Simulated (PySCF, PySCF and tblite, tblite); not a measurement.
# C₆H₅F₂NO: a path driven as rotation about a bond, and NMR exchange, part 2 of 2

PySCF and tblite. Atoms count from 0. The steps go on from the part before.

### Step 7. Shieldings, saddle of leg 1: revPBE/pcSseg-1 in benzene

Job settings and geometry (Å):

```
{"job": {"kind": "nmr", "xc": "revPBE", "basis": "pcSseg-1", "solvent": "benzene", "pop": false}, "charge": 0, "multiplicity": 1}
F     -2.764545    -0.523626    -1.149820
C     -2.071567    -1.518709    -0.516874
O     -1.445815    -1.066900     0.620940
C     -0.393248    -0.194849     0.433282
C      0.900357    -0.700969     0.319868
C      1.917062     0.225987     0.184204
F      3.184385    -0.200368     0.073909
C      1.643449     1.584102     0.156848
C      0.314001     1.955707     0.276264
N     -0.674958     1.091248     0.408829
H     -1.365333    -1.918984    -1.264680
H     -2.800455    -2.275007    -0.204718
H      1.100158    -1.759471     0.349394
H      2.435397     2.306043     0.048891
H      0.021112     2.995795     0.263664
```

Output:

```text
coarse grid: 13936 points
cycle   1  E = -560.8402124759  dE =  1.651e+00  |g| = 8.721e-01  |ddm| = 3.786e+00
cycle   2  E = -560.5740701737  dE =  2.661e-01  |g| = 1.504e+00  |ddm| = 1.875e+00
cycle   3  E = -560.9660611310  dE = -3.920e-01  |g| = 1.765e-01  |ddm| = 1.222e+00
cycle   4  E = -560.9714981733  dE = -5.437e-03  |g| = 9.552e-02  |ddm| = 2.185e-01
cycle   5  E = -560.9736977287  dE = -2.200e-03  |g| = 2.889e-02  |ddm| = 1.122e-01
cycle   6  E = -560.9738984580  dE = -2.007e-04  |g| = 6.654e-03  |ddm| = 3.139e-02
cycle   7  E = -560.9739045647  dE = -6.107e-06  |g| = 4.225e-03  |ddm| = 8.501e-03
cycle   8  E = -560.9739086958  dE = -4.131e-06  |g| = 4.212e-04  |ddm| = 3.669e-03
final grid: 139520 points
cycle   9  E = -561.0768981319  dE = -6.061e-05  |g| = 1.840e-02  |ddm| = 5.582e-02
cycle  10  E = -561.0767337077  dE =  1.644e-04  |g| = 3.546e-02  |ddm| = 3.735e-02
cycle  11  E = -561.0769591019  dE = -2.254e-04  |g| = 3.845e-03  |ddm| = 2.656e-02
cycle  12  E = -561.0769621221  dE = -3.020e-06  |g| = 9.674e-04  |ddm| = 3.594e-03
cycle  13  E = -561.0769622625  dE = -1.405e-07  |g| = 3.687e-04  |ddm| = 9.379e-04
cycle  14  E = -561.0769622901  dE = -2.758e-08  |g| = 1.138e-04  |ddm| = 3.810e-04
cycle  15  E = -561.0769622931  dE = -2.995e-09  |g| = 2.856e-05  |ddm| = 1.195e-04
cycle  16  E = -561.0769622933  dE = -1.687e-10  |g| = 9.055e-06  |ddm| = 3.019e-05
converged SCF energy = -561.0769622933

GIAO shielding tensors (ppm)
atom      isotropic    diamagn.    paramagn.     s11        s22        s33       span
  0 F      320.393     473.456    -153.063    219.876    319.940    421.363    201.486
  1 C       72.286     238.532    -166.245     45.992     76.290     94.578     48.586
  2 O      152.163     401.121    -248.958    127.931    145.816    182.741     54.810
  3 C       13.137     253.073    -239.936    -68.488     23.875     84.025    152.513
  4 C       76.386     256.924    -180.537      8.880     66.142    154.136    145.256
  5 C        4.614     252.909    -248.296    -76.659     13.023     77.477    154.135
  6 F      248.361     475.614    -227.253    158.316    242.547    344.221    185.905
  7 C       70.480     259.522    -189.042    -14.787     61.574    164.652    179.439
  8 C       31.980     251.491    -219.510    -64.910     22.873    137.978    202.888
  9 N      -55.882     334.164    -390.046   -310.965   -116.329    259.647    570.612
 10 H       25.760      29.306      -3.547     21.114     27.135     29.029      7.916
 11 H       25.445      26.264      -0.820     21.140     25.705     29.489      8.350
 12 H       24.919      32.152      -7.233     21.341     24.692     28.724      7.383
 13 H       24.680      29.997      -5.317     22.259     24.146     27.635      5.376
 14 H       23.067      29.762      -6.695     18.881     23.817     26.501      7.620
```

Run time: 19 s. Hardware: 1 thread of INTEL XEON PLATINUM 8581C at 2.30GHz, shared host.

In short: HOMO -6.38 eV, LUMO -1.74 eV; dipole 2.37 D.

### Step 8. Shieldings, end: revPBE/pcSseg-1 in benzene

Job settings and geometry (Å):

```
{"job": {"kind": "nmr", "xc": "revPBE", "basis": "pcSseg-1", "solvent": "benzene", "pop": false}, "charge": 0, "multiplicity": 1}
F     -1.615471    -2.012334    -1.566617
C     -1.942766    -1.753383    -0.260017
O     -1.843466    -0.416570     0.034762
C     -0.616509     0.171717     0.100211
C      0.567380    -0.446779    -0.303327
C      1.727060     0.294213    -0.167951
F      2.893743    -0.256427    -0.538279
C      1.706300     1.582900     0.337954
C      0.464611     2.084095     0.693277
N     -0.658779     1.402010     0.583639
H     -1.281732    -2.384371     0.355768
H     -2.994838    -2.030627    -0.132120
H      0.608804    -1.435796    -0.727615
H      2.612400     2.155564     0.438633
H      0.359078     3.083348     1.091099
```

Output:

```text
coarse grid: 13936 points
cycle   1  E = -560.8467398316  dE =  1.663e+00  |g| = 8.633e-01  |ddm| = 3.795e+00
cycle   2  E = -560.5855203872  dE =  2.612e-01  |g| = 1.487e+00  |ddm| = 1.891e+00
cycle   3  E = -560.9678713984  dE = -3.824e-01  |g| = 2.013e-01  |ddm| = 1.252e+00
cycle   4  E = -560.9754774406  dE = -7.606e-03  |g| = 1.011e-01  |ddm| = 2.504e-01
cycle   5  E = -560.9779827908  dE = -2.505e-03  |g| = 2.752e-02  |ddm| = 1.182e-01
cycle   6  E = -560.9781602961  dE = -1.775e-04  |g| = 7.655e-03  |ddm| = 3.128e-02
cycle   7  E = -560.9781699746  dE = -9.678e-06  |g| = 4.402e-03  |ddm| = 9.737e-03
cycle   8  E = -560.9781746665  dE = -4.692e-06  |g| = 5.613e-04  |ddm| = 3.941e-03
final grid: 139520 points
cycle   9  E = -561.0819555354  dE = -7.102e-05  |g| = 1.885e-02  |ddm| = 6.580e-02
cycle  10  E = -561.0817464063  dE =  2.091e-04  |g| = 3.858e-02  |ddm| = 4.079e-02
cycle  11  E = -561.0820191434  dE = -2.727e-04  |g| = 4.287e-03  |ddm| = 3.025e-02
cycle  12  E = -561.0820232292  dE = -4.086e-06  |g| = 9.587e-04  |ddm| = 4.144e-03
cycle  13  E = -561.0820233650  dE = -1.358e-07  |g| = 3.825e-04  |ddm| = 9.213e-04
cycle  14  E = -561.0820233956  dE = -3.064e-08  |g| = 1.054e-04  |ddm| = 3.741e-04
cycle  15  E = -561.0820233981  dE = -2.462e-09  |g| = 3.664e-05  |ddm| = 1.246e-04
cycle  16  E = -561.0820233984  dE = -2.894e-10  |g| = 1.023e-05  |ddm| = 3.582e-05
converged SCF energy = -561.0820233984

GIAO shielding tensors (ppm)
atom      isotropic    diamagn.    paramagn.     s11        s22        s33       span
  0 F      339.544     475.503    -135.959    231.195    345.950    441.485    210.290
  1 C       77.930     239.419    -161.489     51.488     74.135    108.168     56.680
  2 O      132.655     397.133    -264.478     48.952    118.922    230.092    181.140
  3 C       15.668     251.593    -235.925    -58.598     20.089     85.514    144.111
  4 C       85.446     261.747    -176.301     18.785     74.454    163.098    144.313
  5 C        4.752     250.675    -245.923    -76.804     14.518     76.542    153.346
  6 F      250.217     475.781    -225.564    160.043    245.653    344.955    184.912
  7 C       73.942     259.583    -185.641     -9.250     67.190    163.887    173.137
  8 C       31.556     250.825    -219.269    -65.302     22.336    137.634    202.936
  9 N      -36.755     334.436    -371.190   -281.194    -91.390    262.321    543.515
 10 H       25.434      29.061      -3.627     22.581     25.267     28.455      5.874
 11 H       25.278      25.829      -0.551     20.513     25.570     29.752      9.239
 12 H       25.072      33.620      -8.548     20.219     24.700     30.296     10.077
 13 H       24.895      30.061      -5.165     22.483     24.460     27.743      5.260
 14 H       23.181      29.154      -5.973     18.998     24.078     26.467      7.468
```

It took 20 s on 1 thread of INTEL XEON PLATINUM 8581C at 2.30GHz, shared host.

This run: HOMO -6.36 eV, LUMO -1.64 eV; dipole 1.75 D.

### Step 9. Kinetics and line shapes

Job settings and geometry (Å):

```
{"job": {"smiles": "FCOc1cc(F)ccn1", "charge": 0, "mult": 1, "motion": "rotation", "what": "aryl ether", "atoms": [3, 2], "drives": [{"terms": [["t", [4, 3, 2, 1], 0.5], ["t", [9, 3, 2, 1], 0.5]], "by": 180, "n": 12}], "study": "path", "level": {"kind": "nmr", "xc": "revPBE", "basis": "pcSseg-1", "solvent": "benzene"}, "fields": [300, 500, 600], "first": 5, "seed": 885, "kind": "path"}, "charge": 0, "multiplicity": 1}
F     -3.010186    -0.815043     0.585641
C     -2.297138    -1.264275    -0.490335
O     -0.994781    -1.547362    -0.120661
C     -0.132073    -0.504068    -0.010434
C      1.146548    -0.783725     0.478276
C      2.013972     0.283069     0.573114
F      3.256792     0.081244     1.036227
C      1.624068     1.562356     0.197139
C      0.334247     1.704350    -0.275965
N     -0.522655     0.700362    -0.379555
H     -2.352051    -0.479693    -1.256152
H     -2.754542    -2.206564    -0.811414
H      1.426893    -1.781887     0.766014
H      2.303125     2.393844     0.277014
H     -0.046633     2.665381    -0.590822
```

Output:

```text
stationary points (kcal/mol above the start)
  n  kind          group   xTB      DFT    lowest mode
  0  minimum      C1       0.00     0.00      54.6
  1  saddle       C1       8.20     6.03     -51.5
  2  minimum      C1       3.97     2.54      61.6

GFN2-xTB energies: T/K, barrier G, reaction G (kcal/mol), k forward, k back (1/s)
 150.00     7.98     4.01       7.44   5.16e+06
 200.00     8.06     4.01   6.56e+03   1.56e+08
 250.00     8.15     4.00   3.94e+05   1.23e+09
 298.15     8.24     3.99   5.63e+06    4.7e+09
 350.00     8.36     3.97   4.41e+07   1.33e+10
 400.00     8.48     3.95   1.95e+08   2.82e+10
 500.00     8.73     3.91   1.59e+09   8.17e+10

revPBE/pcSseg-1 + D3(BJ), IEF-PCM benzene energies: T/K, barrier G, reaction G (kcal/mol), k forward, k back (1/s)
 150.00     5.80     2.58    1.1e+04    6.3e+07
 200.00     5.88     2.57   1.57e+06   1.02e+09
 250.00     5.97     2.57   3.14e+07   5.51e+09
 298.15     6.07     2.56   2.22e+08   1.66e+10
 350.00     6.18     2.54   1.01e+09   3.89e+10
 400.00     6.30     2.52   3.02e+09   7.21e+10
 500.00     6.55     2.48   1.42e+10   1.73e+11
```

Barriers by level (kcal/mol; entropies in cal/(mol K)). Zero-point and thermal terms come from xTB in every row. ΔG‡ leaves symmetry out; the rate counts one path; effective ΔG‡, where given, is the barrier that would give that rate by Eyring's equation alone:

| level | ΔE‡ | with zero-point | ΔH‡ | ΔS‡ | ΔG‡ (298 K) | ΔE of reaction | k at 298 K (1/s) | effective ΔG‡ |
| --- | --- | --- | --- | --- | --- | --- | --- | --- |
| GFN2-xTB | 8.20 | 7.83 | 7.39 | -2.9 | 8.24 | 3.97 | 5.6e+06 | 8.24 |
| revPBE/pcSseg-1 + D3(BJ), IEF-PCM benzene | 6.03 | 5.66 | 5.21 | -2.9 | 6.07 | 2.54 | 2.2e+08 | 6.07 |

Sites that the driver pairs across this motion, and where their lines would merge (no couplings; faster rotations or exchange between molecules can average them sooner):

| nucleus | sites: shielding (ppm) | proton frequency (MHz) | spread (Hz) | coalescence (K) | lines at 298 K |
| --- | --- | --- | --- | --- | --- |
| 19F | F0: 334.0; F0 (end): 339.5 | 600 | 3125 | not given | – |
| 15N | N9: -19.5; N9 (end): -36.8 | 600 | 1048 | not given | – |
| 1H | H10: 24.05; H10 (end): 25.43 | 600 | 827 | not given | – |
| 13C | C1: 82.2; C1 (end): 77.9 | 600 | 642 | not given | – |
| 17O | O2: 140.3; O2 (end): 132.7 | 600 | 621 | not given | – |
| 13C | C4: 82.4; C4 (end): 85.4 | 600 | 458 | not given | – |
| 1H | H11: 25.70; H11 (end): 25.28 | 600 | 250 | not given | – |
| 13C | C8: 32.8; C8 (end): 31.6 | 600 | 191 | not given | – |

A dash: the driver gave no coalescence for this row (it judged the minor form too scarce).

Rows that set an atom against itself at the end compare its shielding in the two forms.

Lines of quadrupolar nuclei are broad, so their coalescence could hardly be seen.

### Step 10. Results

The summary covers parts 1 to 2.

```
                                           quantity                             value
barrier (revPBE/pcSseg-1 + D3(BJ), IEF-PCM benzene)  ΔE‡ 6.0, ΔG‡(298 K) 6.1 kcal/mol
                                 barrier (GFN2-xTB)                  ΔE‡ 8.2 kcal/mol
                                      rate at 298 K                       2.2e+08 s⁻¹
                                    end of the path       2.5 kcal/mol from the start
```

**Reading.** The barrier is 6.0 kcal/mol at the DFT level (xTB: 8.2); with thermal terms and the count of paths the DFT value gives a rate of 2.2e+08 s⁻¹ at 298 K. An error of 1.4 kcal/mol changes that rate tenfold.

Hardware for the timed runs behind this: one thread of Intel Xeon Platinum 8581C. The machines were shared with other jobs.
